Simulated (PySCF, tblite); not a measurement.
# As2FGa2H7, an adsorbate on a surface model (Ga-backed As): infrared bands, NMR shifts, interaction energy and electronic excitations, part 3 of 4

tblite 0.8.0 and PySCF 2.14.0. Atoms count from 0, parts from 1.

## Step 7: Excited states and response: CAM-B3LYP/def2-SVP

Job settings and geometry (Å):

```
{"job": {"kind": "uv", "xc": "CAM-B3LYP", "basis": "def2-SVP", "nstates": 6, "ntriplets": 2, "ip": false}, "charge": 0, "multiplicity": 1, "parts": [{"atoms": "0-7", "charge": 0, "multiplicity": 1}, {"atoms": "8-11", "charge": 0, "multiplicity": 1}]}
Ga    -0.832320     0.228955     1.712692
As    -2.278499    -0.603281    -0.098461
Ga     0.096526    -0.395858    -0.778069
F     -2.694779     1.123488    -0.569578
H     -0.691797     0.000526     3.248550
H      0.671284     0.316405     0.957252
H      0.442312     0.908717    -1.576958
H      0.951540    -1.708911    -0.727101
As    -1.425187     2.660133     1.252428
H     -2.870206     3.059875     1.315446
H     -1.020510     3.221839    -0.078076
H     -0.837845     3.718779     2.161108
```

Level: TDDFT CAM-B3LYP/def2-SVP, vertical, gas phase, core orbitals frozen in the response.

The log of the run:

```text
coarse grid: 52104 points
cycle   1  E = -8424.7230513828  dE = -2.252e+00  |g| = 8.839e-01  |ddm| = 3.403e+00
cycle   2  E = -8424.6320249148  dE =  9.103e-02  |g| = 1.199e+00  |ddm| = 1.710e+00
cycle   3  E = -8424.8370788272  dE = -2.051e-01  |g| = 1.382e-01  |ddm| = 1.116e+00
cycle   4  E = -8424.8400028294  dE = -2.924e-03  |g| = 4.454e-02  |ddm| = 1.370e-01
cycle   5  E = -8424.8403092211  dE = -3.064e-04  |g| = 1.022e-02  |ddm| = 4.126e-02
cycle   6  E = -8424.8403253847  dE = -1.616e-05  |g| = 2.659e-03  |ddm| = 1.163e-02
cycle   7  E = -8424.8403269711  dE = -1.586e-06  |g| = 6.138e-04  |ddm| = 4.034e-03
final grid: 101936 points
cycle   8  E = -8424.8402581738  dE = -2.126e-07  |g| = 6.098e-04  |ddm| = 2.122e-03
cycle   9  E = -8424.8402581758  dE = -1.970e-09  |g| = 7.210e-04  |ddm| = 1.158e-03
cycle  10  E = -8424.8402582477  dE = -7.184e-08  |g| = 8.579e-05  |ddm| = 5.685e-04
cycle  11  E = -8424.8402582501  dE = -2.407e-09  |g| = 3.614e-05  |ddm| = 1.334e-04
cycle  12  E = -8424.8402582511  dE = -1.070e-09  |g| = 1.522e-05  |ddm| = 1.236e-04
cycle  13  E = -8424.8402582512  dE = -8.549e-11  |g| = 4.292e-06  |ddm| = 3.350e-05
converged SCF energy = -8424.8402582512

Static polarisability (au): isotropic 115.119, principal 103.333 111.439 130.586

Singlet excitations
state   eV       nm        f      main configurations
  1   3.7465    330.9   0.00213   H->L 0.92
  2   4.2538    291.5   0.00235   H-1->L 0.93
  3   5.1996    238.4   0.00497   H->L+1 0.66, H->L+3 0.24
  4   5.2772    234.9   0.03806   H->L+3 0.66, H->L+1 0.13, H->L+2 0.10
  5   5.5521    223.3   0.00595   H->L+2 0.68, H->L+1 0.11
  6   5.7054    217.3   0.00210   H-1->L+1 0.66, H-1->L+3 0.22

Triplet excitations (Tamm-Dancoff, eV): 3.1613 3.6049

== part 1 alone, relaxed ==
coarse grid: 37352 points
cycle   1  E = -6187.2013848998  dE = -1.627e+00  |g| = 8.689e-01  |ddm| = 2.837e+00
cycle   2  E = -6187.0934811122  dE =  1.079e-01  |g| = 1.229e+00  |ddm| = 1.472e+00
cycle   3  E = -6187.3149284175  dE = -2.214e-01  |g| = 1.302e-01  |ddm| = 9.022e-01
cycle   4  E = -6187.3173572428  dE = -2.429e-03  |g| = 4.517e-02  |ddm| = 1.105e-01
cycle   5  E = -6187.3176500779  dE = -2.928e-04  |g| = 7.790e-03  |ddm| = 3.364e-02
cycle   6  E = -6187.3176592130  dE = -9.135e-06  |g| = 2.053e-03  |ddm| = 7.809e-03
final grid: 72752 points
cycle   7  E = -6187.3175824131  dE = -7.186e-07  |g| = 1.962e-03  |ddm| = 4.123e-03
cycle   8  E = -6187.3175824185  dE = -5.459e-09  |g| = 2.073e-03  |ddm| = 2.906e-03
cycle   9  E = -6187.3175828809  dE = -4.624e-07  |g| = 1.509e-04  |ddm| = 1.476e-03
cycle  10  E = -6187.3175828865  dE = -5.525e-09  |g| = 5.584e-05  |ddm| = 1.689e-04
cycle  11  E = -6187.3175828888  dE = -2.299e-09  |g| = 2.021e-05  |ddm| = 1.855e-04
cycle  12  E = -6187.3175828889  dE = -1.091e-10  |g| = 7.957e-06  |ddm| = 2.998e-05
converged SCF energy = -6187.3175828889

Static polarisability (au): isotropic 86.351, principal 69.251 82.670 107.132

Singlet excitations
state   eV       nm        f      main configurations
  1   3.6820    336.7   0.01441   H->L 0.96
  2   3.7629    329.5   0.00630   H-1->L 0.93
  3   4.6416    267.1   0.00342   H->L+2 0.97
  4   4.9946    248.2   0.00009   H-1->L+2 0.90
  5   5.2575    235.8   0.00021   H-2->L 0.86, H-3->L+1 0.09
  6   5.3851    230.2   0.00073   H-1->L+1 0.87, H-3->L 0.08

Triplet excitations (Tamm-Dancoff, eV): 3.0058 3.3607

== part 2 alone, relaxed ==
coarse grid: 14752 points
cycle   1  E = -2237.4965129203  dE = -9.540e-01  |g| = 1.767e-01  |ddm| = 1.611e+00
cycle   2  E = -2237.5002415939  dE = -3.729e-03  |g| = 1.169e-01  |ddm| = 1.785e-01
cycle   3  E = -2237.5014378484  dE = -1.196e-03  |g| = 1.194e-02  |ddm| = 4.908e-02
cycle   4  E = -2237.5014702304  dE = -3.238e-05  |g| = 4.369e-03  |ddm| = 2.193e-02
cycle   5  E = -2237.5014765230  dE = -6.293e-06  |g| = 3.442e-04  |ddm| = 7.785e-03
final grid: 29192 points
cycle   6  E = -2237.5014730283  dE = -7.062e-08  |g| = 2.049e-04  |ddm| = 1.245e-03
cycle   7  E = -2237.5014730354  dE = -7.095e-09  |g| = 1.934e-04  |ddm| = 4.304e-04
cycle   8  E = -2237.5014730395  dE = -4.110e-09  |g| = 1.464e-05  |ddm| = 1.556e-04
cycle   9  E = -2237.5014730397  dE = -2.146e-10  |g| = 5.340e-06  |ddm| = 7.540e-05
converged SCF energy = -2237.5014730397

Static polarisability (au): isotropic 27.532, principal 25.804 28.396 28.396

Singlet excitations
state   eV       nm        f      main configurations
  1   7.5095    165.1   0.10192   H->L 0.86
  2   7.5095    165.1   0.10192   H->L+1 0.86
  3   8.1729    151.7   0.12953   H->L+2 0.97
  4   9.3285    132.9   0.00000   H-2->L 0.50, H-1->L+1 0.50
  5  10.1354    122.3   0.05518   H-1->L+1 0.30, H-2->L 0.30, H-1->L+2 0.14
  6  10.1354    122.3   0.05518   H-1->L 0.30, H-2->L+1 0.30, H-2->L+2 0.14

Triplet excitations (Tamm-Dancoff, eV): 6.0092 6.0092
```

Run time: 65 s. Hardware: 1 thread of Intel Xeon Platinum 8488C, shared host; peak memory 0.95 GiB.

The orbitals next to the gap, with their largest atomic shares:

```
orbital      eV                         atoms
 HOMO−3  -10.15   Ga0 25 %, Ga2 21 %, H5 20 %
 HOMO−2   -9.66    Ga2 40 %, H7 26 %, H6 26 %
 HOMO−1   -7.98    As1 57 %, Ga0 21 %, H5 8 %
   HOMO   -7.49   As1 54 %, Ga2 22 %, Ga0 8 %
   LUMO   -0.27  As1 33 %, Ga0 29 %, As8 11 %
 LUMO+1    0.61  As8 28 %, Ga0 24 %, Ga2 21 %
 LUMO+2    0.77  As8 36 %, H10 23 %, Ga0 22 %
```

With each of the 6 states as a Gaussian band of 0.4 eV half-width at 1/e, the curve within the window shown has maxima at 304 nm (ε 120), 234 nm (ε 1,900) L/(mol cm). Beyond the last state computed it falls off for lack of states. The curve at chosen wavelengths:

nm, ε (L/mol/cm) and a bar:
```
      206        175 ###
      213        523 ########
      221       1199 ###################
      228       1756 ############################
      236       1884 ##############################
      243       1507 ########################
      251        885 ##############
      258        461 #######
      266        203 ###
      273        122 ##
      281        105 ##
      288        112 ##
      296        120 ##
      303        122 ##
      311        121 ##
      318        118 ##
      326        111 ##
      333        102 #
      341         88 #
      348         74 #
      356         57 #
      363         44 #
      371         31 
      378         22 
      386         14 
      393          9
```

Ground-state properties from the same run:

```
           property  computed
  dipole moment (D)      3.96
polarisability (Å³)     17.06
 HOMO–LUMO gap (eV)      7.22
      −ε(HOMO) (eV)      7.49
```

What binding changes (parts relaxed alone, same level, their own basis):

```
part  S1 alone (eV)      f  α alone (Å³)
   1           3.68  0.014         12.80
   2           7.51  0.102          4.08
```

## Step 8: Counterpoise and decomposition: B97-D3(BJ)/def2-SVPD

The job, as its differences from that of step 7:

```diff
@@ -1,2 +1,2 @@
-{"job": {"kind": "uv", "xc": "CAM-B3LYP", "basis": "def2-SVP", "nstates": 6, "ntriplets": 2, "ip": false}, "charge": 0, "multiplicity": 1, "parts": [{"atoms": "0-7", "charge": 0, "multiplicity": 1}, {"atoms": "8-11", "charge": 0, "multiplicity": 1}]}
+{"job": {"kind": "inter", "xc": "B97-D3(BJ)", "basis": "def2-SVPD"}, "charge": 0, "multiplicity": 1, "parts": [{"atoms": "0-7", "charge": 0, "multiplicity": 1}, {"atoms": "8-11", "charge": 0, "multiplicity": 1}]}
 Ga    -0.832320     0.228955     1.712692
```

Method: B97-D3(BJ)/def2-SVPD interaction energy, counterpoise and uncorrected, gas phase.

The log of the run:

```text
part 1, own basis, geometry of the cluster
coarse grid: 37352 points
cycle   1  E = -6189.8527669029  dE = -1.497e+00  |g| = 7.775e-01  |ddm| = 3.216e+00
cycle   2  E = -6186.3324217029  dE =  3.520e+00  |g| = 3.616e+00  |ddm| = 3.894e+00
cycle   3  E = -6189.9256261371  dE = -3.593e+00  |g| = 4.883e-01  |ddm| = 3.375e+00
cycle   4  E = -6189.9531512638  dE = -2.753e-02  |g| = 2.418e-01  |ddm| = 6.310e-01
cycle   5  E = -6189.9608761880  dE = -7.725e-03  |g| = 5.822e-02  |ddm| = 2.302e-01
cycle   6  E = -6189.9622968591  dE = -1.421e-03  |g| = 2.869e-02  |ddm| = 1.574e-01
cycle   7  E = -6189.9624903151  dE = -1.935e-04  |g| = 5.514e-03  |ddm| = 3.600e-02
cycle   8  E = -6189.9624956189  dE = -5.304e-06  |g| = 1.345e-03  |ddm| = 6.677e-03
final grid: 72752 points
cycle   9  E = -6189.9624508145  dE =  1.615e-06  |g| = 2.410e-03  |ddm| = 7.934e-03
cycle  10  E = -6189.9624421106  dE =  8.704e-06  |g| = 5.417e-03  |ddm| = 1.584e-02
cycle  11  E = -6189.9624531843  dE = -1.107e-05  |g| = 6.364e-04  |ddm| = 1.058e-02
cycle  12  E = -6189.9624532486  dE = -6.430e-08  |g| = 1.486e-04  |ddm| = 6.920e-04
cycle  13  E = -6189.9624532525  dE = -3.953e-09  |g| = 3.297e-05  |ddm| = 1.705e-04
cycle  14  E = -6189.9624532528  dE = -2.565e-10  |g| = 5.473e-06  |ddm| = 4.578e-05
converged SCF energy = -6189.9624532528

part 2, own basis, geometry of the cluster
coarse grid: 14752 points
cycle   1  E = -2238.5100021288  dE = -8.341e-01  |g| = 1.127e-01  |ddm| = 1.853e+00
cycle   2  E = -2238.5109550443  dE = -9.529e-04  |g| = 1.158e-01  |ddm| = 5.638e-01
cycle   3  E = -2238.5159075725  dE = -4.953e-03  |g| = 3.340e-02  |ddm| = 2.342e-01
cycle   4  E = -2238.5160132711  dE = -1.057e-04  |g| = 2.474e-03  |ddm| = 2.199e-02
cycle   5  E = -2238.5160151807  dE = -1.910e-06  |g| = 5.533e-04  |ddm| = 5.837e-03
final grid: 29192 points
cycle   6  E = -2238.5159811749  dE = -1.575e-08  |g| = 5.190e-04  |ddm| = 3.720e-03
cycle   7  E = -2238.5159811613  dE =  1.353e-08  |g| = 5.407e-04  |ddm| = 1.595e-03
cycle   8  E = -2238.5159812932  dE = -1.319e-07  |g| = 9.791e-05  |ddm| = 9.042e-04
cycle   9  E = -2238.5159812945  dE = -1.260e-09  |g| = 3.065e-06  |ddm| = 1.174e-04
cycle  10  E = -2238.5159812945  dE = -6.366e-12  |g| = 5.686e-07  |ddm| = 7.853e-06
converged SCF energy = -2238.5159812945

part 1, own basis, relaxed alone
coarse grid: 37352 points
cycle   1  E = -6189.8797052908  dE = -1.521e+00  |g| = 7.596e-01  |ddm| = 3.169e+00
cycle   2  E = -6188.0822190739  dE =  1.797e+00  |g| = 2.974e+00  |ddm| = 2.621e+00
cycle   3  E = -6189.9552075640  dE = -1.873e+00  |g| = 4.201e-01  |ddm| = 2.159e+00
cycle   4  E = -6189.9738050901  dE = -1.860e-02  |g| = 2.082e-01  |ddm| = 5.142e-01
cycle   5  E = -6189.9799753327  dE = -6.170e-03  |g| = 3.991e-02  |ddm| = 1.336e-01
cycle   6  E = -6189.9805349636  dE = -5.596e-04  |g| = 1.891e-02  |ddm| = 7.645e-02
cycle   7  E = -6189.9806203260  dE = -8.536e-05  |g| = 3.163e-03  |ddm| = 2.426e-02
cycle   8  E = -6189.9806218402  dE = -1.514e-06  |g| = 8.219e-04  |ddm| = 3.752e-03
final grid: 72752 points
cycle   9  E = -6189.9805143907  dE =  7.321e-07  |g| = 1.678e-03  |ddm| = 4.957e-03
cycle  10  E = -6189.9805097394  dE =  4.651e-06  |g| = 4.143e-03  |ddm| = 8.804e-03
cycle  11  E = -6189.9805154797  dE = -5.740e-06  |g| = 3.511e-04  |ddm| = 5.697e-03
cycle  12  E = -6189.9805155184  dE = -3.866e-08  |g| = 1.252e-04  |ddm| = 5.988e-04
cycle  13  E = -6189.9805155214  dE = -3.050e-09  |g| = 1.642e-05  |ddm| = 1.400e-04
cycle  14  E = -6189.9805155214  dE = -3.092e-11  |g| = 3.305e-06  |ddm| = 1.549e-05
converged SCF energy = -6189.9805155214

part 2, own basis, relaxed alone
coarse grid: 14752 points
cycle   1  E = -2238.5165428088  dE = -8.582e-01  |g| = 1.025e-01  |ddm| = 1.861e+00
cycle   2  E = -2238.5178972924  dE = -1.354e-03  |g| = 9.678e-02  |ddm| = 6.003e-01
cycle   3  E = -2238.5212678315  dE = -3.371e-03  |g| = 3.516e-02  |ddm| = 2.484e-01
cycle   4  E = -2238.5214399401  dE = -1.721e-04  |g| = 1.749e-03  |ddm| = 3.552e-02
cycle   5  E = -2238.5214408913  dE = -9.512e-07  |g| = 1.666e-04  |ddm| = 5.032e-03
final grid: 29192 points
cycle   6  E = -2238.5214266736  dE = -1.452e-08  |g| = 1.360e-04  |ddm| = 1.119e-03
cycle   7  E = -2238.5214266707  dE =  2.900e-09  |g| = 1.912e-04  |ddm| = 5.705e-04
cycle   8  E = -2238.5214266800  dE = -9.278e-09  |g| = 1.718e-05  |ddm| = 3.182e-04
cycle   9  E = -2238.5214266801  dE = -7.731e-11  |g| = 1.346e-06  |ddm| = 3.329e-05
converged SCF energy = -2238.5214266801

cluster
final grid: 101936 points
cycle   1  E = -8428.4920869948  dE = -5.502e-02  |g| = 1.962e-01  |ddm| = 2.237e+00
cycle   2  E = -8428.4752213464  dE =  1.687e-02  |g| = 3.121e-01  |ddm| = 1.005e+00
cycle   3  E = -8428.5069572500  dE = -3.174e-02  |g| = 9.197e-02  |ddm| = 5.804e-01
cycle   4  E = -8428.5086743390  dE = -1.717e-03  |g| = 1.949e-02  |ddm| = 1.164e-01
cycle   5  E = -8428.5087483370  dE = -7.400e-05  |g| = 8.201e-03  |ddm| = 2.967e-02
cycle   6  E = -8428.5087599592  dE = -1.162e-05  |g| = 2.224e-03  |ddm| = 1.212e-02
cycle   7  E = -8428.5087610226  dE = -1.063e-06  |g| = 6.803e-04  |ddm| = 4.539e-03
cycle   8  E = -8428.5087611515  dE = -1.289e-07  |g| = 1.935e-04  |ddm| = 1.536e-03
cycle   9  E = -8428.5087611639  dE = -1.239e-08  |g| = 4.794e-05  |ddm| = 4.089e-04
cycle  10  E = -8428.5087611643  dE = -3.765e-10  |g| = 1.186e-05  |ddm| = 7.235e-05
converged SCF energy = -8428.5087611643

part 1 in the basis of the cluster
final grid: 101936 points
cycle   1  E = -6189.9633497844  dE = -9.104e-04  |g| = 1.130e-03  |ddm| = 8.964e-01
cycle   2  E = -6189.9633494731  dE =  3.114e-07  |g| = 1.823e-03  |ddm| = 6.671e-03
cycle   3  E = -6189.9633500619  dE = -5.888e-07  |g| = 5.920e-04  |ddm| = 2.365e-03
cycle   4  E = -6189.9633501193  dE = -5.740e-08  |g| = 2.274e-04  |ddm| = 7.923e-04
cycle   5  E = -6189.9633501277  dE = -8.384e-09  |g| = 5.287e-05  |ddm| = 2.910e-04
cycle   6  E = -6189.9633501281  dE = -3.738e-10  |g| = 1.304e-05  |ddm| = 7.243e-05
converged SCF energy = -6189.9633501281

part 2 in the basis of the cluster
final grid: 101936 points
cycle   1  E = -2238.5174550350  dE = -1.491e-03  |g| = 2.861e-03  |ddm| = 1.020e+00
cycle   2  E = -2238.5174565890  dE = -1.554e-06  |g| = 3.148e-03  |ddm| = 2.301e-02
cycle   3  E = -2238.5174585502  dE = -1.961e-06  |g| = 5.129e-04  |ddm| = 8.785e-03
cycle   4  E = -2238.5174585812  dE = -3.100e-08  |g| = 1.048e-04  |ddm| = 1.337e-03
cycle   5  E = -2238.5174585858  dE = -4.547e-09  |g| = 1.592e-05  |ddm| = 3.613e-04
cycle   6  E = -2238.5174585859  dE = -9.322e-11  |g| = 3.975e-06  |ddm| = 4.676e-05
converged SCF energy = -2238.5174585859

Interaction energy (kcal/mol)
  counterpoise      -24.427
  uncorrected       -25.936
  dispersion part    -6.887
  deformation        13.948
  binding           -10.479

Decomposition of the uncorrected value (kcal/mol)
  electrostatic     -54.964
  Pauli              80.905
  orbital           -44.991
  dispersion         -6.887

Charge of each part in the cluster: -0.157 0.157
```

Run time: 99 s. Hardware: 1 thread of Intel Xeon Platinum 8488C, shared host; peak memory 0.63 GiB.

In short: -24.43 kcal/mol with counterpoise, basis-set superposition error 1.51.

(Part 3 of 4 ends here.)
